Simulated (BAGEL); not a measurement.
**BGeSiH4F (SMILES F[SiH]1[BH][GeH2]1) at HF/3-21G (density fitting with cc-pvqz-jkfit)**

Aim: the vertical singlet–triplet gap of BGeSiH4F at HF/3-21G (density fitting with cc-pvqz-jkfit), from 2 runs. 

The results are computed with BAGEL 1.2.2.

## 1. Starting point

BGeSiH4F has 8 atoms, charge 0, and is taken as a singlet. SMILES: `F[SiH]1[BH][GeH2]1`. Geometry: relaxed at PBE0-D4/def2-TZVP.

Bond lengths: F1–Si2 1.593 Å, Si2–B3 1.853 Å, B3–Ge4 1.921 Å, Si2–H5 1.480 Å, B3–H6 1.187 Å, Ge4–H7 1.537 Å, Ge4–H8 1.538 Å. Angles: F1–Si2–B3 128.9°, Si2–B3–Ge4 100.3°, F1–Si2–H5 105.5°, B3–Si2–H5 125.6°, Si2–B3–H6 133.1°, Ge4–B3–H6 126.6°, B3–Ge4–H7 123.7°, B3–Ge4–H8 127.8°, H7–Ge4–H8 108.5°. A long bond or contact: Si2–Ge4 2.898 Å.

## 2. The energy at HF/3-21G (density fitting with cc-pvqz-jkfit)

The input, hf.json:

```json
{ "bagel" : [

{
  "title" : "molecule",
  "basis" : "3-21g",
  "df_basis" : "cc-pvqz-jkfit",
  "angstrom" : true,
  "geometry" : [
    { "atom" : "F", "xyz" : [      -2.802200,      -0.097000,       1.042600 ] },
    { "atom" : "Si", "xyz" : [      -1.254200,      -0.152100,       0.669600 ] },
    { "atom" : "B", "xyz" : [      -0.400100,       0.469700,      -0.853200 ] },
    { "atom" : "Ge", "xyz" : [       1.417000,      -0.002300,      -0.444500 ] },
    { "atom" : "H", "xyz" : [      -0.596000,      -0.820500,       1.814600 ] },
    { "atom" : "H", "xyz" : [      -0.786100,       1.014100,      -1.834400 ] },
    { "atom" : "H", "xyz" : [       1.843400,      -0.708900,       0.852500 ] },
    { "atom" : "H", "xyz" : [       2.670300,       0.239800,      -1.303100 ] }
  ]
},

{
  "title" : "hf"
},

{
  "title" : "print",
  "file" : "orbitals.molden",
  "orbitals" : true
}

]}
```

Launch:

```sh
BAGEL_NUM_THREADS=1 BAGEL hf.json > hf.out
```

The program printed:

```text
* using 1 threads per process

  ===============================================================
  ===============================================================

  *** Geometry ***

  { "atom" : "F", "xyz" : [     -5.295391,     -0.183303,      1.970228 ] },
  { "atom" : "Si", "xyz" : [     -2.370095,     -0.287427,      1.265361 ] },
  { "atom" : "B", "xyz" : [     -0.756079,      0.887604,     -1.612314 ] },
  { "atom" : "Ge", "xyz" : [      2.677742,     -0.004346,     -0.839983 ] },
  { "atom" : "H", "xyz" : [     -1.126277,     -1.550520,      3.429097 ] },
  { "atom" : "H", "xyz" : [     -1.485514,      1.916371,     -3.466514 ] },
  { "atom" : "H", "xyz" : [      3.483521,     -1.339627,      1.610992 ] },
  { "atom" : "H", "xyz" : [      5.046136,      0.453156,     -2.462502 ] },

  Number of auxiliary basis functions:      782

  Since a DF basis is specified, we compute 2- and 3-index integrals:
    o Being stored without compression. Storage requirement is 0.023 GB

  Number of basis functions:       61
  Number of electrons      :       64

    * METHOD: MOLECULE                             0.66

  *** RHF ***

  === Nuclear Repulsion ===
   285.3992666481

      * DIIS with orbital gradients will be used.

  === RHF iteration (3-21g) ===
      0      -2478.35461500          0.01719367           0.18
      1      -2478.44072482          0.01018316           0.17
      2      -2478.46943651          0.00120473           0.17
      3      -2478.47043337          0.00034777           0.17
      4      -2478.47050774          0.00010690           0.17
      5      -2478.47052000          0.00003482           0.16
      6      -2478.47052198          0.00001022           0.16
      7      -2478.47052213          0.00000271           0.17
      8      -2478.47052214          0.00000078           0.17
      9      -2478.47052214          0.00000030           0.17
     10      -2478.47052214          0.00000015           0.17
     11      -2478.47052214          0.00000005           0.17
     12      -2478.47052214          0.00000002           0.17
     13      -2478.47052214          0.00000001           0.17
    * SCF iteration converged.

    * Permanent dipole moment:
           (   -0.832978,     0.324927,    -0.400848) a.u.

    * METHOD: HF                                   2.68

    * METHOD: PRINT                                0.01

  ===============================================================
```

Run time: 3.9 s. Hardware: 1 thread of Intel Xeon Platinum 8488C (Sapphire Rapids), shared host; peak memory 0.14 GiB.

## 3. The triplet

The input, calc.json:

```json
{ "bagel": [

{
  "title": "molecule",
  "basis": "3-21g",
  "df_basis": "cc-pvqz-jkfit",
  "angstrom": true,
  "geometry": [
    { "atom": "F", "xyz": [   -2.802200,   -0.097000,    1.042600 ] },
    { "atom": "Si", "xyz": [   -1.254200,   -0.152100,    0.669600 ] },
    { "atom": "B", "xyz": [   -0.400100,    0.469700,   -0.853200 ] },
    { "atom": "Ge", "xyz": [    1.417000,   -0.002300,   -0.444500 ] },
    { "atom": "H", "xyz": [   -0.596000,   -0.820500,    1.814600 ] },
    { "atom": "H", "xyz": [   -0.786100,    1.014100,   -1.834400 ] },
    { "atom": "H", "xyz": [    1.843400,   -0.708900,    0.852500 ] },
    { "atom": "H", "xyz": [    2.670300,    0.239800,   -1.303100 ] }
  ]
},
{
  "title": "uhf",
  "nopen": 2
},
{
  "title": "print",
  "file": "orbitals.molden",
  "orbitals": true
}

]}
```

Launch:

```sh
BAGEL_NUM_THREADS=1 BAGEL calc.json > calc.out
```

The program printed:

```text
* using 1 threads per process

  ===============================================================
  ===============================================================

  *** Geometry ***

  { "atom" : "F", "xyz" : [     -5.295391,     -0.183303,      1.970228 ] },
  { "atom" : "Si", "xyz" : [     -2.370095,     -0.287427,      1.265361 ] },
  { "atom" : "B", "xyz" : [     -0.756079,      0.887604,     -1.612314 ] },
  { "atom" : "Ge", "xyz" : [      2.677742,     -0.004346,     -0.839983 ] },
  { "atom" : "H", "xyz" : [     -1.126277,     -1.550520,      3.429097 ] },
  { "atom" : "H", "xyz" : [     -1.485514,      1.916371,     -3.466514 ] },
  { "atom" : "H", "xyz" : [      3.483521,     -1.339627,      1.610992 ] },
  { "atom" : "H", "xyz" : [      5.046136,      0.453156,     -2.462502 ] },

  Number of auxiliary basis functions:      782

  Since a DF basis is specified, we compute 2- and 3-index integrals:
    o Being stored without compression. Storage requirement is 0.023 GB

  Number of basis functions:       61
  Number of electrons      :       64

    * METHOD: MOLECULE                             0.57

  *** Open-shell HF ***

  === Nuclear Repulsion ===
   285.3992666481

      * DIIS with orbital gradients will be used.

  === UHF iteration (3-21g) ===
      0      -2478.30954717          0.03295665           0.25
      1      -2478.39569951          0.02026712           0.25
      2      -2478.41648102          0.01213987           0.26
      3      -2478.42661262          0.00094692           0.25
      4      -2478.42733296          0.00040670           0.24
      5      -2478.42758717          0.00017538           0.25
      6      -2478.42765545          0.00005039           0.28
      7      -2478.42766074          0.00002177           0.24
      8      -2478.42766200          0.00001093           0.24
      9      -2478.42766229          0.00000425           0.24
     10      -2478.42766234          0.00000177           0.24
     11      -2478.42766235          0.00000063           0.25
     12      -2478.42766235          0.00000027           0.24
     13      -2478.42766236          0.00000008           0.24
     14      -2478.42766236          0.00000003           0.25
     15      -2478.42766236          0.00000002           0.24
     16      -2478.42766236          0.00000001           0.27
     17      -2478.42766236          0.00000000           0.28
    * SCF iteration converged.

    * S^2 (UHF) is 2.0215

    * Permanent dipole moment:
           (   -0.475242,     0.019534,     0.112118) a.u.

    * METHOD: UHF                                  4.76

    * METHOD: PRINT                                0.01

  ===============================================================
```

It took 5.7 s on 1 thread of Intel Xeon Platinum 8488C (Sapphire Rapids), shared host; peak memory 0.14 GiB.

## 4. What came out

Level: HF/3-21G (density fitting with cc-pvqz-jkfit).

```
                                        quantity           value
                           singlet: total energy  -2478.47052 Eh
                          singlet: dipole moment          2.49 D
                            singlet: HOMO energy        -7.90 eV
                            singlet: LUMO energy         0.18 eV
                          singlet: HOMO–LUMO gap         8.07 eV
                           triplet: total energy  -2478.42766 Eh
                          triplet: dipole moment          1.24 D
                                   triplet: ⟨S²⟩           2.022
vertical energy of the triplet above the singlet        1.166 eV
```

At this shape the triplet lies 1.17 eV (27 kcal/mol) above the singlet.
